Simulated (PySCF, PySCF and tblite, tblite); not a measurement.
# C₆H₁₂Si: a path driven as ring inversion, and NMR exchange

How fast is ring inversion in C₆H₁₂Si (`C=C1CC[SiH2]CC1`), and when do the exchanging lines merge?

Computed with tblite 0.8.0 (tight binding) and PySCF 2.14.0 (DFT, with response routines of our own); each step states its level. Atoms count from 0 throughout.

### 1 The molecule as given

19 atoms, charge 0, multiplicity 1; geometry from: force field or distance geometry start.

Bonds of the start (Å): C0–C1 1.35, C0–H7 1.09, C0–H8 1.08, C1–C2 1.52, C1–C6 1.51, C2–C3 1.55, C2–H10 1.10, C2–H9 1.09, C3–H11 1.11, C3–H12 1.08, C3–Si4 1.88, C5–C6 1.54, C5–H15 1.08, C5–H16 1.10, C6–H17 1.09, C6–H18 1.11, Si4–C5 1.89, Si4–H13 1.49, Si4–H14 1.49.

### 2 GFN2-xTB relaxation, start minimum

What the job is given:

```
{"job": {"xc": "GFN2-xTB", "basis": "xTB", "kind": "relax"}, "charge": 0, "multiplicity": 1}
C      2.430400    -0.129600    -0.300000
C      1.182200     0.060700     0.185000
C      0.451500    -1.053300     0.924400
C     -0.830900    -1.484600     0.174500
Si    -1.987500    -0.055800    -0.206200
C     -0.807800     1.300600    -0.785900
C      0.466800     1.390300     0.074400
H      2.959400     0.674600    -0.807000
H      2.941100    -1.081900    -0.205400
H      1.084100    -1.927300     1.062100
H      0.188000    -0.698900     1.928600
H     -1.369400    -2.238900     0.784800
H     -0.556100    -1.976400    -0.749700
H     -2.966100    -0.410000    -1.270900
H     -2.692400     0.388500     1.023100
H     -0.523700     1.096900    -1.810700
H     -1.320600     2.269200    -0.770700
H      1.126800     2.143900    -0.352000
H      0.214200     1.741100     1.093900
```

On the command line:

```bash
> OMP_NUM_THREADS=1 python ens_run.py task.json out
```

One launch serves the whole session.

Output:

```text
step      E/eV     max force
  0    -562.25824    1.463
  1    -562.29799    1.197
  2    -562.31565    0.260
  3    -562.32514    0.367
  4    -562.33574    0.232
  5    -562.34050    0.190
  6    -562.34549    0.150
  7    -562.34796    0.154
  8    -562.34952    0.075
  9    -562.35024    0.066
 10    -562.35074    0.060
 11    -562.35126    0.066
 12    -562.35192    0.068
 13    -562.35259    0.063
 14    -562.35317    0.055
 15    -562.35373    0.063
 16    -562.35443    0.060
 17    -562.35534    0.079
 18    -562.35638    0.091
 19    -562.35749    0.103
 20    -562.35865    0.080
 21    -562.35978    0.080
 22    -562.36064    0.062
 23    -562.36116    0.066
 24    -562.36150    0.058
 25    -562.36175    0.036
 26    -562.36194    0.027
 27    -562.36205    0.023
 28    -562.36214    0.030
 29    -562.36226    0.028
 30    -562.36239    0.029
 31    -562.36252    0.022
 32    -562.36262    0.022
 33    -562.36271    0.023
 34    -562.36281    0.028
 35    -562.36291    0.026
 36    -562.36300    0.024
 37    -562.36307    0.020
 38    -562.36312    0.016
 39    -562.36316    0.016
 40    -562.36319    0.011
 41    -562.36320    0.010
 42    -562.36322    0.008
 43    -562.36323    0.009
 44    -562.36324    0.011
 45    -562.36325    0.010
 46    -562.36327    0.010
 47    -562.36328    0.009
 48    -562.36331    0.014
 49    -562.36334    0.020
 50    -562.36338    0.018
 51    -562.36342    0.016
 52    -562.36346    0.017
 53    -562.36350    0.016
 54    -562.36355    0.022
 55    -562.36358    0.017
 56    -562.36361    0.010
 57    -562.36363    0.012
 58    -562.36365    0.013
 59    -562.36368    0.014
 60    -562.36373    0.014
 61    -562.36376    0.014
 62    -562.36379    0.013
 63    -562.36381    0.010
 64    -562.36382    0.007
 65    -562.36382    0.005
 66    -562.36383    0.005
 67    -562.36383    0.005
 68    -562.36383    0.005
 69    -562.36384    0.004
 70    -562.36384    0.003
```

The energy fell by 0.106 eV, and the atoms moved 0.09 Å (root mean square).

### 3 Relaxed scan, ring torsion 0 driven

What the job is given:

```
{"job": {"xc": "GFN2-xTB", "basis": "xTB", "coordinate": [["t", [6, 1, 2, 3], 1.0]], "kind": "drive"}, "charge": 0, "multiplicity": 1}
C      2.327472    -0.149987    -0.367047
C      1.157835     0.063146     0.214005
C      0.431082    -1.017877     0.961810
C     -0.795776    -1.506572     0.181273
Si    -1.956010    -0.052621    -0.210548
C     -0.767470     1.311518    -0.793442
C      0.455092     1.387935     0.129887
H      2.841891     0.622154    -0.915011
H      2.823845    -1.105146    -0.317355
H      1.108530    -1.855473     1.146882
H      0.105604    -0.629578     1.931113
H     -1.301472    -2.282961     0.756565
H     -0.455186    -1.974277    -0.744413
H     -2.927605    -0.401247    -1.251426
H     -2.654555     0.377081     1.009710
H     -0.424191     1.101424    -1.808143
H     -1.255967     2.286094    -0.823796
H      1.148544     2.148755    -0.237578
H      0.128534     1.686882     1.130052
```

Output:

```text
point  coordinate     E/eV
  0     57.000     -562.32614
  1     43.200     -562.24047
  2     29.100     -562.13649
  3     14.800     -562.04297
  4     -0.400     -562.18884
  5    -14.300     -562.26419
  6    -28.200     -562.27185
  7    -42.200     -562.27370
  8    -56.300     -562.26223
  9    -70.500     -562.25240
```

The highest point is number 3, 6.5 kcal/mol above the first.

### 4 Relaxed scan, ring torsion 4 driven

What the job is given:

```
{"job": {"xc": "GFN2-xTB", "basis": "xTB", "coordinate": [["t", [4, 5, 6, 1], 1.0]], "kind": "drive"}, "charge": 0, "multiplicity": 1}
C      2.498737     0.063835     0.313019
C      1.186102     0.028999     0.137352
C      0.453767    -1.282615     0.045395
C     -0.936445    -1.251623     0.683373
Si    -2.054295    -0.059255    -0.290805
C     -0.789354     1.202365    -0.946026
C      0.387881     1.300356     0.026318
H      3.044658     0.991665     0.355794
H      3.084415    -0.833933     0.421366
H      0.350296    -1.548517    -1.012522
H      1.066240    -2.060113     0.510018
H     -0.843513    -0.944591     1.726216
H     -1.344782    -2.262499     0.694821
H     -2.729598    -0.744940    -1.399062
H     -3.038341     0.576468     0.593104
H     -0.416163     0.913580    -1.929747
H     -1.235744     2.190155    -1.063650
H      1.058450     2.110921    -0.272070
H      0.003822     1.555424     1.020305
```

Output:

```text
point  coordinate     E/eV
  0     52.000     -562.24235
  1     38.700     -562.17491
  2     25.100     -562.10105
  3     11.400     -562.17076
  4     -2.500     -562.17387
  5    -16.300     -562.19701
  6    -30.100     -562.26591
  7    -43.400     -562.32983
  8    -56.300     -562.35703
```

The highest point is number 2, 3.3 kcal/mol above the first.

### 5 Nudged elastic band, leg 1

What the job is given:

```
{"job": {"xc": "GFN2-xTB", "basis": "xTB", "kind": "neb"}, "charge": 0, "multiplicity": 1}
C      2.327472    -0.149987    -0.367047
C      1.157835     0.063146     0.214005
C      0.431082    -1.017877     0.961810
C     -0.795776    -1.506572     0.181273
Si    -1.956010    -0.052621    -0.210548
C     -0.767470     1.311518    -0.793442
C      0.455092     1.387935     0.129887
H      2.841891     0.622154    -0.915011
H      2.823845    -1.105146    -0.317355
H      1.108530    -1.855473     1.146882
H      0.105604    -0.629578     1.931113
H     -1.301472    -2.282961     0.756565
H     -0.455186    -1.974277    -0.744413
H     -2.927605    -0.401247    -1.251426
H     -2.654555     0.377081     1.009710
H     -0.424191     1.101424    -1.808143
H     -1.255967     2.286094    -0.823796
H      1.148544     2.148755    -0.237578
H      0.128534     1.686882     1.130052
```

Output:

```text
image   E - E0 / eV
  0       0.0000
  1       0.1129
  2       0.3275
  3       0.2675
  4       0.1353
  5       0.0919
  6       0.0876
```

The highest point is number 2, 7.6 kcal/mol above the first.

### 6 Saddle search, leg 1

What the job is given:

```
{"job": {"xc": "GFN2-xTB", "basis": "xTB", "kind": "saddle"}, "charge": 0, "multiplicity": 1}
C      2.514083     0.124452     0.130150
C      1.188052     0.080288     0.159703
C      0.527830    -1.241905     0.497305
C     -0.988555    -1.455555     0.317793
Si    -2.045016     0.065896    -0.106199
C     -0.797195     1.190139    -0.975720
C      0.400468     1.343728    -0.038205
H      3.053420     1.038655    -0.051411
H      3.119069    -0.749212     0.310090
H      1.048903    -2.006959    -0.085238
H      0.776485    -1.441098     1.544105
H     -1.379085    -1.922881     1.222256
H     -1.141618    -2.189909    -0.474695
H     -3.179797    -0.304662    -0.957341
H     -2.540826     0.730601     1.107941
H     -0.463865     0.767933    -1.924440
H     -1.212151     2.173589    -1.195495
H      1.079291     2.111495    -0.419135
H      0.040507     1.685407     0.938536
```

Output:

```text
step      E/eV     max force
  0    -562.03634   0.0517
  1    -562.03157   0.0778
  2    -562.03090   0.1712
  3    -562.03143   0.0393
  4    -562.03251   0.0504
  5    -562.03557   0.0603
  6    -562.04146   0.0232
  7    -562.04975   0.0493
  8    -562.04479   0.0215
  9    -562.04949   0.0213
 10    -562.05424   0.0225
 11    -562.05903   0.0211
 12    -562.06575   0.0297
 13    -562.07249   0.0345
 14    -562.07923   0.0362
 15    -562.08594   0.0372
 16    -562.09262   0.0232
 17    -562.10168   0.0525
 18    -562.09631   0.0220
 19    -562.10142   0.0242
 20    -562.10646   0.0240
 21    -562.11142   0.0218
 22    -562.11816   0.0333
 23    -562.12471   0.0382
 24    -562.13102   0.0402
 25    -562.13704   0.0402
 26    -562.14499   0.0366
 27    -562.15241   0.0731
 28    -562.14820   0.0169
 29    -562.15238   0.0222
 30    -562.15630   0.0252
 31    -562.15996   0.0149
 32    -562.16445   0.0396
 33    -562.16187   0.0127
 34    -562.16435   0.0145
 35    -562.16664   0.0152
 36    -562.16873   0.0105
 37    -562.17123   0.0238
 38    -562.17331   0.0267
 39    -562.17493   0.0261
 40    -562.17632   0.0420
 41    -562.17693   0.0146
 42    -562.17698   0.0037
lowest wavenumbers (cm-1): -126.0 59.6 147.8 314.4 347.6 392.4
```

Point group C1; 1 imaginary mode, 126i cm⁻¹, carried by C3, H12, H11, C2. Steps downhill from it reached both ends.

The saddle lies 3.2 kcal/mol below the top of the band, so the search moved to another arrangement of the atoms than the band's.

### 7 Nudged elastic band, leg 2

What the job is given:

```
{"job": {"xc": "GFN2-xTB", "basis": "xTB", "kind": "neb"}, "charge": 0, "multiplicity": 1}
C      2.508382     0.072829     0.337890
C      1.196023     0.035044     0.160993
C      0.465341    -1.277859     0.074084
C     -0.927030    -1.245306     0.707379
Si    -2.043841    -0.056672    -0.272876
C     -0.776560     1.198560    -0.935475
C      0.396272     1.304406     0.041203
H      3.052856     1.001785     0.375922
H      3.095210    -0.823440     0.452338
H      0.366285    -1.549321    -0.982837
H      1.077326    -2.052288     0.544509
H     -0.837231    -0.934479     1.749320
H     -1.334489    -2.256453     0.721470
H     -2.723008    -0.746346    -1.376152
H     -3.025011     0.587240     0.608573
H     -0.399250     0.900018    -1.914673
H     -1.221489     2.185518    -1.064405
H      1.066699     2.114546    -0.258338
H      0.007633     1.563348     1.032385
```

Output:

```text
image   E - E0 / eV
  0       0.0000
  1       0.0240
  2       0.0259
  3       0.0794
  4       0.1186
  5       0.0377
  6      -0.0876
```

The highest point is number 4, 2.7 kcal/mol above the first.

### 8 Saddle search, leg 2

What the job is given:

```
{"job": {"xc": "GFN2-xTB", "basis": "xTB", "kind": "saddle"}, "charge": 0, "multiplicity": 1}
C      2.211170     0.113132     0.974942
C      1.174929     0.040175     0.153039
C      0.537913    -1.276021    -0.175616
C     -0.784265    -1.395470     0.590225
Si    -1.983529    -0.070579    -0.051074
C     -0.891520     1.273873    -0.852968
C      0.600019     1.287750    -0.468254
H      2.661191     1.053757     1.246750
H      2.661309    -0.767028     1.402592
H      0.349053    -1.349316    -1.249386
H      1.210781    -2.089243     0.107204
H     -0.582016    -1.264832     1.654168
H     -1.193914    -2.398256     0.469433
H     -2.835455    -0.649779    -1.102308
H     -2.828143     0.460721     1.023693
H     -0.975997     1.163545    -1.935411
H     -1.307602     2.257018    -0.630550
H      1.185183     1.493289    -1.372306
H      0.790893     2.117263     0.215826
```

Output:

```text
step      E/eV     max force
  0    -562.15763   0.0335
  1    -562.15651   0.0747
  2    -562.15677   0.0334
  3    -562.15644   0.0380
  4    -562.15657   0.0505
  5    -562.15703   0.0596
  6    -562.15786   0.0368
  7    -562.15998   0.0811
  8    -562.15866   0.0177
  9    -562.16011   0.0285
 10    -562.16266   0.0215
 11    -562.16602   0.0152
 12    -562.16989   0.0451
 13    -562.16772   0.0099
 14    -562.16986   0.0148
 15    -562.17173   0.0167
 16    -562.17335   0.0090
 17    -562.17506   0.0272
 18    -562.17412   0.0059
 19    -562.17505   0.0087
 20    -562.17579   0.0100
 21    -562.17637   0.0050
 22    -562.17683   0.0152
 23    -562.17697   0.0108
 24    -562.17698   0.0010
lowest wavenumbers (cm-1): -126.1 58.9 147.2 314.5 347.6 392.2
```

Point group C1; 1 imaginary mode, 126i cm⁻¹, carried by C5, H16, H15. Steps downhill from it reached both ends.

### 9 Shieldings, start: PBE0/pcSseg-1 in dichloromethane

What the job is given:

```
{"job": {"kind": "nmr", "xc": "PBE0", "basis": "pcSseg-1", "solvent": "dichloromethane", "pop": false}, "charge": 0, "multiplicity": 1}
C      2.327472    -0.149987    -0.367047
C      1.157835     0.063146     0.214005
C      0.431082    -1.017877     0.961810
C     -0.795776    -1.506572     0.181273
Si    -1.956010    -0.052621    -0.210548
C     -0.767470     1.311518    -0.793442
C      0.455092     1.387935     0.129887
H      2.841891     0.622154    -0.915011
H      2.823845    -1.105146    -0.317355
H      1.108530    -1.855473     1.146882
H      0.105604    -0.629578     1.931113
H     -1.301472    -2.282961     0.756565
H     -0.455186    -1.974277    -0.744413
H     -2.927605    -0.401247    -1.251426
H     -2.654555     0.377081     1.009710
H     -0.424191     1.101424    -1.808143
H     -1.255967     2.286094    -0.823796
H      1.148544     2.148755    -0.237578
H      0.128534     1.686882     1.130052
```

Output:

```text
coarse grid: 15584 points
cycle   1  E = -524.7941918343  dE =  6.856e-01  |g| = 4.459e-01  |ddm| = 3.852e+00
cycle   2  E = -524.7846581618  dE =  9.534e-03  |g| = 4.898e-01  |ddm| = 8.380e-01
cycle   3  E = -524.8480089628  dE = -6.335e-02  |g| = 5.144e-02  |ddm| = 4.724e-01
cycle   4  E = -524.8484334365  dE = -4.245e-04  |g| = 3.017e-02  |ddm| = 7.029e-02
cycle   5  E = -524.8486483417  dE = -2.149e-04  |g| = 7.876e-03  |ddm| = 2.802e-02
cycle   6  E = -524.8486627253  dE = -1.438e-05  |g| = 1.947e-03  |ddm| = 7.500e-03
cycle   7  E = -524.8486636868  dE = -9.615e-07  |g| = 2.146e-04  |ddm| = 2.084e-03
final grid: 143640 points
cycle   8  E = -524.8913102862  dE = -3.808e-05  |g| = 8.284e-03  |ddm| = 2.892e-02
cycle   9  E = -524.8913018462  dE =  8.440e-06  |g| = 1.007e-02  |ddm| = 1.687e-02
cycle  10  E = -524.8913283712  dE = -2.652e-05  |g| = 1.319e-03  |ddm| = 9.555e-03
cycle  11  E = -524.8913287783  dE = -4.071e-07  |g| = 2.922e-04  |ddm| = 1.213e-03
cycle  12  E = -524.8913287984  dE = -2.004e-08  |g| = 6.842e-05  |ddm| = 2.492e-04
cycle  13  E = -524.8913287993  dE = -9.697e-10  |g| = 2.421e-05  |ddm| = 8.041e-05
converged SCF energy = -524.8913287993

GIAO shielding tensors (ppm)
atom      isotropic    diamagn.    paramagn.     s11        s22        s33       span
  0 C       72.890     252.465    -179.575    -25.953    101.318    143.305    169.257
  1 C       22.344     262.272    -239.928   -103.765      6.835    163.962    267.727
  2 C      148.888     246.593     -97.705    136.767    141.808    168.088     31.320
  3 C      172.095     251.295     -79.200    157.196    172.220    186.868     29.672
  4 Si     397.461     879.388    -481.927    375.700    392.361    424.322     48.622
  5 C      172.094     251.294     -79.200    157.189    172.242    186.852     29.662
  6 C      148.909     246.590     -97.682    136.842    141.824    168.061     31.219
  7 H       26.585      31.528      -4.943     23.538     25.121     31.095      7.557
  8 H       26.583      31.528      -4.945     23.538     25.118     31.093      7.555
  9 H       28.976      31.578      -2.601     24.454     27.772     34.704     10.250
 10 H       29.398      30.797      -1.400     27.132     27.274     33.787      6.656
 11 H       30.541      29.572       0.969     25.804     27.787     38.031     12.226
 12 H       30.745      31.327      -0.582     27.006     29.042     36.188      9.182
 13 H       27.649      28.592      -0.943     24.586     24.904     33.456      8.870
 14 H       27.616      29.009      -1.393     24.530     25.572     32.746      8.216
 15 H       30.748      31.330      -0.582     27.008     29.046     36.190      9.182
 16 H       30.543      29.575       0.968     25.808     27.790     38.032     12.224
 17 H       28.977      31.572      -2.595     24.455     27.769     34.706     10.251
 18 H       29.397      30.795      -1.397     27.132     27.271     33.788      6.656
```

Wall time 24 s (1 thread of Intel Xeon Platinum 8488C, shared host); peak memory 0.97 GiB.

Key values: HOMO -7.11 eV, LUMO 0.48 eV; dipole 0.09 D.

(Continued in part 2 of 2.)
